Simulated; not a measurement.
**In2PN (ordered alloy on zincblende lattice): Wannier inputs, tried as typed**

Aim: run 2 Wannier inputs for In2PN (ordered alloy on zincblende lattice) as typed, and read from each log whether it ends well.

Program: an electronic-structure code. Level of theory: plane waves, PAW; the settings change from run to run, as each input shows. These are calculated values, not measurements.

**1. Starting point**

Symmetry: P-4m2, No. 115, tetragonal system. The conventional cell has a = 3.862 Å, b = 3.862 Å, c = 5.427 Å, α = 90.00°, β = 90.00°, γ = 90.00°. Around N (site symmetry -4m2) lie 4 In at 2.24 Å. In (site symmetry 2mm) has 2 N at 2.24 Å and 2 P at 2.50 Å in its first shell of neighbours. P (site symmetry -4m2) has 4 In at 2.50 Å in its first shell of neighbours.

Coordinates:

```
N In P
1.0
     3.86217    0.00000    0.00000
     0.00000    3.86217    0.00000
     0.00000    0.00000    5.42709
N In P
1 2 1
Cartesian
  0.0000 0.0000 0.0000
  0.0000 1.9311 4.2969
  1.9311 0.0000 1.1302
  1.9311 1.9311 2.7135
```

The cell was relaxed beforehand with r2SCAN; those runs aren't shown. No run includes spin-orbit coupling, which matters for In.

**2. Try 1**

Contents of input.yaml:

```yaml
crystal:
  lattice:
    - [3.8621736918, 0.0, 0.0]
    - [0.0, 3.8621736918, 0.0]
    - [0.0, 0.0, 5.4270904366]
  atoms:
    - { symbol: "N", position: [0.0, 0.0, 0.0] }
    - { symbol: In, position: [0.0, 0.5, 0.7917517669] }
    - { symbol: P, position: [0.5, 0.5, 0.5] }
    - { symbol: In, position: [0.5, 0.0, 0.2082482331] }
kpoints:
  mp_grid: { grid: [6, 6, 4] }
  band_path:
    path:
      - [[0.0, 0.0, 0.0], [0.0, 0.5, 0.0], [0.5, 0.5, 3.129599207782e-33], [0.0, 0.0, 0.0], [4.244115494192e-50, 0.0, 0.5], [4.244115494192e-50, 0.5, 0.5], [0.5, 0.5, 0.5], [4.244115494192e-50, 0.0, 0.5]]
      - [[0.0, 0.5, 0.0], [4.244115494192e-50, 0.5, 0.5]]
      - [[0.5, 0.5, 3.129599207782e-33], [0.5, 0.5, 0.5]]
    npoints: 10
hamiltonian:
  xc: pbe
scf:
  occupations: { method: fermi_dirac, width: 0.02 }
  n_extra_bands: 6
output:
  forces: false
  stress: false
  eigenvalues: true
  wannier:
    kmesh: [4, 4, 4]
    projections: [{ species: "N", l: f }]
    minimise: true
    write_hr: true
    conv_tol: 1.0e-08
    max_iter: 1000
```

Run with:

```sh
$ dft run input.yaml --threads 4 --pin off --max-ram 3686MiB --backend cpu --events-out ev --progress --plain --runs-dir out
```

Standard output:

```text
Error: inconsistent input (output.wannier.projections): the file of N doesn't list 4f, and it can't be added: PBE doesn't bind the shell 4f of the free atom, whose level lies at +1.14 eV. Type an atom or ion with it (hamiltonian.pseudopotentials.projection_atoms), take another file or name another shell
```

Wall time 0.08 s (4 threads of Arm Neoverse N1, shared host); peak memory 0.077 GiB.

**Diagnosis.** The program refused the input. F orbitals are asked of an element that binds none here. Cure: project on valence shells.

**3. Try 2**

Changes to input.yaml since step 2:

```diff
@@ -22,3 +22,3 @@
   occupations: { method: fermi_dirac, width: 0.02 }
-  n_extra_bands: 6
+  n_extra_bands: 16
 output:
@@ -29,3 +29,9 @@
     kmesh: [4, 4, 4]
-    projections: [{ species: "N", l: f }]
+    projections:
+      - { species: "N", l: s, shell: 2 }
+      - { species: "N", l: p, shell: 2 }
+      - { species: P, l: s, shell: 3 }
+      - { species: P, l: p, shell: 3 }
+      - { species: In, l: s, shell: 5 }
+      - { species: In, l: p, shell: 5 }
     minimise: true
@@ -34 +40,2 @@
     max_iter: 1000
+    disentanglement: { window: [-6.16, 14.37] }
```

Run with:

```sh
$ dft run input.yaml --threads 4 --pin off --max-ram 3686MiB --backend cpu --events-out ev --progress --plain --runs-dir out
```

Standard output:

```text
Warning: RAYON_NUM_THREADS=4 ignored (pool sized by the plan → 4); use --threads N
scf.n_extra_bands = 16 over 18 filled bands (N_el = 36.0): the run solves 34 bands
Engine: dft, aarch64-unknown-linux-gnu
Pseudopotentials: kind: paw
Pseudopotential: N, paw, valence charge 5, recommended cutoff 420 eV (normal), N.paw
Pseudopotential: In, paw, valence charge 13, recommended cutoff 420 eV (normal), In.paw
Pseudopotential: P, paw, valence charge 5, recommended cutoff 420 eV (normal), P.paw
Functional definition: PBE
  parameter kappa = 0.804
  parameter beta = 0.06672455060314922
  exchange = pbe_x(kappa = kappa, mu = beta*pi^2/3)
  correlation = pbe_c(beta = beta)
Crystal: 4 atoms, lattice volume = 80.953 Å³
Basis set: ecut = 420 eV, 1571 PW (Γ)
Bands: 34, of which v1, the nominal top of the filled ones, is band 18 counted from 1 (17 counted from 0)
Symmetry: 8 space group operations
Space group: P-4m2 (ITA 115), of the structure as read, at distance tolerance 4.3e-5 Å
k-points: 30 of 144 (time reversal used)
Non-local potential: N, projectors of the file, l = 0: 2, l = 1: 2, l = 2: 1
Non-local potential: In, projectors of the file, l = 0: 2, l = 1: 2, l = 2: 2, l = 3: 2
Non-local potential: P, projectors of the file, l = 0: 2, l = 1: 2, l = 2: 2
PAW form: soft (Blöchl's): semilocal exchange-correlation on the pseudo side does not see the compensation charge
PAW one-centre angular grid: N, 110 points (default); XC on 64 Gauss nodes
PAW one-centre angular grid: In, 590 points (default); XC on 64 Gauss nodes
PAW one-centre angular grid: P, 110 points (default); XC on 64 Gauss nodes
Initial density: superposition of atomic densities (neutral atoms: chi_scale 0, normalization atom), corrected by the library's trained network
Initial wavefunctions: pseudopotential atomic-orbital guess
Functional: x = pbe(κ = 0.804, μ = 0.2195149727645171), c = pbe(β = 0.06672455060314922)
SCF iter   1: F=—  HF=-12335.016360 eV  |F-HF|=—  |Δ(HF+E_count)|=         —  Δρ=2.88e-3  dr2=8.86e-3  ethr=1.77e-3  ⟨swp⟩=7.3  Hψ=5781  notcnv=0  defer=106
preconditioner: auto → Resta (q_TF=auto, 2.384 Å⁻¹)  ε∞=2.7  [insulator: Δε(μ)=0.446 eV  Ē_g=19.145 eV  σ=0.020 eV  W_gap=0.61  n_scr=20 (ndim 8)  ℏωp=24.8 eV  f_vac=0.011  D(μ)=0.47/eV (n_scr^D=0)  ε∞_Penn≈2.7]
SCF iter   2: F=—  HF=-12335.014317 eV  |F-HF|=—  |Δ(HF+E_count)|=   2.04e-3  Δρ=1.94e-3  dr2=2.71e-3  ethr=2.46e-5  ⟨swp⟩=3.2  Hψ=1962  notcnv=0  defer=305
SCF iter   3: F=—  HF=-12335.013949 eV  |F-HF|=—  |Δ(HF+E_count)|=   3.69e-4  Δρ=7.28e-4  dr2=3.04e-4  ethr=7.54e-6  ⟨swp⟩=2.0  Hψ=1008  notcnv=0  defer=305
SCF iter   4: F=—  HF=-12335.014044 eV  |F-HF|=—  |Δ(HF+E_count)|=   9.48e-5  Δρ=1.82e-4  dr2=2.62e-5  ethr=8.45e-7  ⟨swp⟩=2.7  Hψ=1276  notcnv=0  defer=305
SCF iter   5: F=—  HF=-12335.014050 eV  |F-HF|=—  |Δ(HF+E_count)|=   6.06e-6  Δρ=6.67e-5  dr2=3.96e-6  ethr=7.27e-8  ⟨swp⟩=2.9  Hψ=1284  notcnv=0  defer=305
SCF iter   6: F=—  HF=-12335.014054 eV  |F-HF|=—  |Δ(HF+E_count)|=   4.08e-6  Δρ=1.59e-5  dr2=2.99e-7  ethr=1.10e-8  ⟨swp⟩=3.0  Hψ=1361  notcnv=0  defer=305
SCF iter   7: F=-12335.014054 eV  HF=-12335.014054 eV  |F-HF|=4.55e-8  |Δ(HF+E_count)|=   4.17e-7  Δρ=8.51e-6  dr2=6.89e-8  ethr=2.78e-10  ⟨swp⟩=9.6  Hψ=5175  notcnv=0
SCF 1 converged in 7 iterations: F = -12335.014054 eV  dr2 = 6.89e-8
NSCF: frozen V_eff on 93 k-points
NSCF: frozen V_eff on 21 k-points
WARN: eigensolver did not converge in 6 slots of this pass, the one above among them; of largest residual over every band (k=11): 1 band(s) unlocked (lowest unlocked band 33, counted from 0; max residual 2.82e-4 eV among the unlocked bands, 2.82e-4 eV over every band); of lowest unlocked band (k=2): band 30
the Wannier pass solved 21 of the 64 points of its mesh, and has the states at the others by symmetry: states obtained by the crystal's operations at points that were solved too leave a residual of 2.98e-13 eV (read by the count's bands and the next), within 8.33e-6 eV
SCF converged after 7 iterations
Free energy (F): -12335.014054 eV
Harris-Foulkes:  -12335.014054 eV  (|F-HF|=4.55e-8)
Internal energy: -12335.013436 eV  (E = F + TS)
E sigma→0 (E₀):  -12335.013745 eV
Entropy (-TS):   -0.000619 eV (-0.155 meV/atom)
Fermi energy:    8.237654 eV
--- Per-component energies (eV) ---
  E_band       = -66.246072
  E_kinetic    = 685.196756
  E_local      = -2767.268466  (includes V_loc(G=0)·N_el)
  E_nonlocal   = 816.539381
  E_hartree    = 1085.778243
  E_xc         = -550.704383
  E_vxc        = -334.037326  (∫ρ·V_xc dr)
  E_paw        = -9009.611138  (= ΣΔE_a)
  E_vpaw       = -638.245687  (= ΣTr[D̂ρ^β])
  E_aug_tail   = 0.000143  (compensation charges beyond the density's cutoff)
  E_ewald      = -2594.943970
  E_smearing   = -0.000619  (= −TS)
  E_closure    = 0.000000  (closes the sum)
  Σ components = -12335.014054   (vs F -12335.014054, Δ=0.00e0)
--- Band table (eV; the first three rows and the last of 30) ---
  k-point 0: bands = ["-6.8585", "-5.9497", "-5.9497", "-5.9043", "-5.8139", "-5.7316", "-5.7119", "-5.7094", "-5.7094", "-5.6198", "-5.0650", "-1.7863", "2.6621", "5.5073", "5.5073", "7.2791", "7.9308", "8.2281", "8.2281", "11.0908", "11.5548", "14.0524", "14.0524", "14.1989", "17.1033", "17.7690", "17.7690", "18.6454", "19.4590", "19.9353", "21.2982", "21.2982", "21.3121", "22.3074"]
  k-point 1: bands = ["-6.8518", "-5.9422", "-5.9335", "-5.9335", "-5.8242", "-5.7410", "-5.7288", "-5.7288", "-5.7066", "-5.6251", "-4.8699", "-2.1633", "3.1448", "5.6831", "5.6831", "6.3228", "7.9172", "7.9172", "9.0768", "11.4093", "11.7298", "13.2443", "14.2038", "14.2038", "16.3239", "17.6728", "17.7924", "17.7924", "19.4785", "20.2291", "21.5516", "21.5516", "22.0960", "23.2097"]
  k-point 2: bands = ["-6.8450", "-5.9825", "-5.9135", "-5.9135", "-5.8164", "-5.7537", "-5.7521", "-5.7521", "-5.7006", "-5.6312", "-4.6513", "-2.5431", "3.7012", "5.6660", "5.9125", "5.9125", "7.5620", "7.5620", "10.1410", "11.5951", "12.0201", "12.3044", "14.3551", "14.3551", "15.4439", "16.5337", "17.7300", "17.7300", "19.4988", "22.2108", "22.9897", "22.9897", "23.0108", "23.1194"]
  k-point 29: bands = ["-6.8684", "-6.1086", "-5.9681", "-5.8033", "-5.8033", "-5.7192", "-5.7192", "-5.6586", "-5.6552", "-5.6552", "-3.6262", "-0.5099", "2.7387", "2.7387", "4.7795", "5.1395", "5.1395", "5.3253", "12.0728", "12.2559", "12.2559", "13.2796", "14.3457", "14.5538", "16.9988", "16.9988", "17.6234", "17.6234", "21.3643", "22.6012", "22.6012", "22.7388", "23.4267", "23.5089"]
Error: a combination of the trial orbitals is all but absent from every band inside the outer window at ik = 42: its weight there is 3.6e-15 of the largest combination's or less, which the computation cannot tell from zero, so that the projections give no starting gauge (the trial orbitals are those of output.wannier.projections, and ik = 42 is k-point 43 of the .win and .amn files); widen output.wannier.disentanglement.window
```

It took 12 s on 4 threads of Arm Neoverse N1, shared host; peak memory 0.41 GiB.

What is wrong: It ended in an error. Some combination of the trial orbitals has almost no weight, at one k point, in the states chosen from the window. Cure: choose trial orbitals that match the bands, or move the windows as the message advises.

**4. How the runs ended**

```tsv
try	settings	ended	fault	time
1	PBE, 7 functions, 4×4×4	refused	f orbitals are asked of an element that binds none here	0.08 s
2	PBE, 16 functions, 4×4×4, window -6.16 to 14.37 eV	stopped by an error	some combination of the trial orbitals has almost no weight, at one k point, in the states chosen from the window	12 s
```

1 refused, 1 stopped by an error. No run passed without a fault or warning, so no result is quoted.
